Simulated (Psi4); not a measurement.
**C2H7NSi (SMILES C=C[SiH2]N) at HF/6-311+G(d,p)**

What is the energy change on altering one bond length of C2H7NSi at HF/6-311+G**? 

Program for the calculation: Psi4 1.11.

**1. The molecule**

The species is C2H7NSi (11 atoms), meant as a singlet with charge 0. As SMILES, `C=C[SiH2]N`. Geometry: relaxed at PBE0-D4/def2-TZVP. This is one conformer, not always the lowest.

Bond lengths: C1–C2 1.330 Å, C2–Si3 1.865 Å, Si3–N4 1.715 Å, C1–H5 1.087 Å, C1–H6 1.087 Å, C2–H7 1.091 Å, Si3–H8 1.488 Å, Si3–H9 1.488 Å, N4–H10 1.006 Å, N4–H11 1.006 Å. Some angles: C1–C2–Si3 123.1°, C2–Si3–N4 114.9°, C1–C2–H7 118.1°, Si3–C2–H7 118.8°, C2–C1–H5 122.6°, C2–C1–H6 121.2°, C2–Si3–H8 108.4°, C2–Si3–H9 108.4°, N4–Si3–H8 107.9°, N4–Si3–H9 108.0°.

**2. The energy at HF/6-311+G(d,p)**

Contents of c2h7nsi.dat:

```
memory 1600 MB

molecule {
  0 1
  C     -0.676100     1.337000    -0.945000
  C      0.089300     1.208600     0.135100
  Si     0.596500    -0.444500     0.832600
  N      0.002900    -1.803700    -0.028600
  H     -0.967100     2.304600    -1.344700
  H     -1.046800     0.465600    -1.479100
  H      0.433000     2.116700     0.631600
  H      0.099500    -0.536600     2.232600
  H      2.083200    -0.516700     0.836000
  H      0.404900    -2.086000    -0.906300
  H     -0.953800    -2.102100     0.056300
  symmetry c1
}

set puream true
set scf_type pk

energy_value, wavefunction = energy('scf/6-311+G**', return_wfn=True)
```

Run with:

```sh
$ psi4 -i c2h7nsi.dat -o c2h7nsi.out -n 1
```

c2h7nsi.out:

```text
[...]
  Running in c1 symmetry.
[...]
  Nuclear repulsion =  159.293227869650366
[...]
  Multiplicity = 1
[...]
  Nalpha       = 20
  Nbeta        = 20
[...]
    Number of basis functions: 138
[...]
   @RHF iter   1:  -423.05797740959315   -7.62414e-01   4.31085e-03 ADIIS/DIIS
[...]
   @RHF iter   8:  -423.24296611103074   -4.34075e-08   6.64965e-07 DIIS
[...]
    Orbital Energies [Eh]
    ---------------------
    Doubly Occupied:
       1A    -68.777872     2A    -15.534321     3A    -11.237361
       4A    -11.215686     5A     -6.122570     6A     -4.230346
       7A     -4.229873     8A     -4.229351     9A     -1.137664
      10A     -1.034273    11A     -0.793357    12A     -0.703871
      13A     -0.661694    14A     -0.627364    15A     -0.579641
      16A     -0.527254    17A     -0.476708    18A     -0.465964
      19A     -0.397684    20A     -0.374275
[...]
  @RHF Final Energy:  -423.24296611103074
   => Energetics <=
    Nuclear Repulsion Energy =            159.2932278696503658
    One-Electron Energy =                -898.3582519971122338
    Two-Electron Energy =                 315.8220580164310718
    Total Energy =                       -423.2429661110307393
[...]
 Multipole Moments:
 ------------------------------------------------------------------------------------
     Multipole            Electronic (a.u.)      Nuclear  (a.u.)        Total (a.u.)
 ------------------------------------------------------------------------------------
 L = 1.  Multiply by 2.5417464519 to convert [e a0] to [Debye]
 Dipole X            :          0.4818371           -0.8151362           -0.3332991
 Dipole Y            :         -0.3125151            0.3393272            0.0268122
 Dipole Z            :          0.6755255           -1.1465533           -0.4710279
 Magnitude           :                                                    0.5776456
[...]
```

It took 6.9 s on 1 thread of Intel Xeon 6975P-C (Granite Rapids), shared host; peak memory 0.88 GiB.

**3. The distorted shape, same level**

Contents of c2h7nsi.inp:

```
memory 1600 MB

molecule {
  0 1
  C     -0.484756     1.396681    -0.961980
  C      0.280644     1.268281     0.118120
  Si     0.787844    -0.384819     0.815620
  N      0.194244    -1.744019    -0.045580
  H     -0.775756     2.364281    -1.361680
  H     -0.855456     0.525281    -1.496080
  H      0.624344     2.176381     0.614620
  H      0.290844    -0.476919     2.215620
  H      2.274544    -0.457019     0.819020
  H      0.596244    -2.026319    -0.923280
  H     -0.953800    -2.102100     0.056300
  units angstrom
  symmetry c1
}

set reference rhf
set puream true
set scf_type pk

e_tot, wfn = energy('hf/6-311+G**', return_wfn=True)
```

Run with:

```sh
$ psi4 -n 1 c2h7nsi.inp c2h7nsi.out
```

c2h7nsi.out:

```text
[...]
  Running in c1 symmetry.
[...]
  Nuclear repulsion =  158.382919191674944
[...]
  Multiplicity = 1
[...]
  Nalpha       = 20
  Nbeta        = 20
[...]
    Number of basis functions: 138
[...]
   @RHF iter   1:  -423.02497067230706   -8.45155e-01   4.28148e-03 DIIS/ADIIS
[...]
   @RHF iter   9:  -423.21504840300537   -2.27895e-08   2.78145e-07 DIIS
[...]
    Orbital Energies [Eh]
    ---------------------
    Doubly Occupied:
       1A    -68.778031     2A    -15.551572     3A    -11.236686
       4A    -11.215023     5A     -6.122595     6A     -4.230377
       7A     -4.229879     8A     -4.229369     9A     -1.111697
      10A     -1.033063    11A     -0.791990    12A     -0.699628
      13A     -0.628628    14A     -0.619350    15A     -0.573508
      16A     -0.522429    17A     -0.473936    18A     -0.464791
      19A     -0.395540    20A     -0.373675
[...]
  @RHF Final Energy:  -423.21504840300537
   => Energetics <=
    Nuclear Repulsion Energy =            158.3829191916749437
    One-Electron Energy =                -896.6323828565037957
    Two-Electron Energy =                 315.0344152618235398
    Total Energy =                       -423.2150484030053690
[...]
 Multipole Moments:
 ------------------------------------------------------------------------------------
     Multipole            Electronic (a.u.)      Nuclear  (a.u.)        Total (a.u.)
 ------------------------------------------------------------------------------------
 L = 1.  Multiply by 2.5417464519 to convert [e a0] to [Debye]
 Dipole X            :          0.6056412           -0.9771384           -0.3714972
 Dipole Y            :         -0.2779466            0.2887981            0.0108515
 Dipole Z            :          0.6666872           -1.1321771           -0.4654900
 Magnitude           :                                                    0.5956583
[...]
```

It took 6.9 s on 1 thread of Intel Xeon 6975P-C (Granite Rapids), shared host; peak memory 0.88 GiB.

**4. Outcome**

Level: HF/6-311+G**.

| quantity | value |
| --- | --- |
| first shape: total energy | -423.24297 Eh |
| first shape: dipole moment | 1.47 D |
| first shape: HOMO energy | -10.18 eV |
| first shape: LUMO energy | 1.56 eV |
| first shape: HOMO–LUMO gap | 11.74 eV |
| distorted shape: total energy | -423.21505 Eh |
| distorted shape: dipole moment | 1.51 D |
| distorted shape: HOMO energy | -10.17 eV |
| distorted shape: LUMO energy | 1.52 eV |
| distorted shape: HOMO–LUMO gap | 11.69 eV |
| energy change with the N4–H11 bond stretched from 1.006 to 1.207 Å | 0.760 eV |

With the N4–H11 bond stretched from 1.006 to 1.207 Å the energy rises by 0.76 eV (73.3 kJ/mol). The first shape isn't relaxed at this level, so the change isn't measured from a minimum.
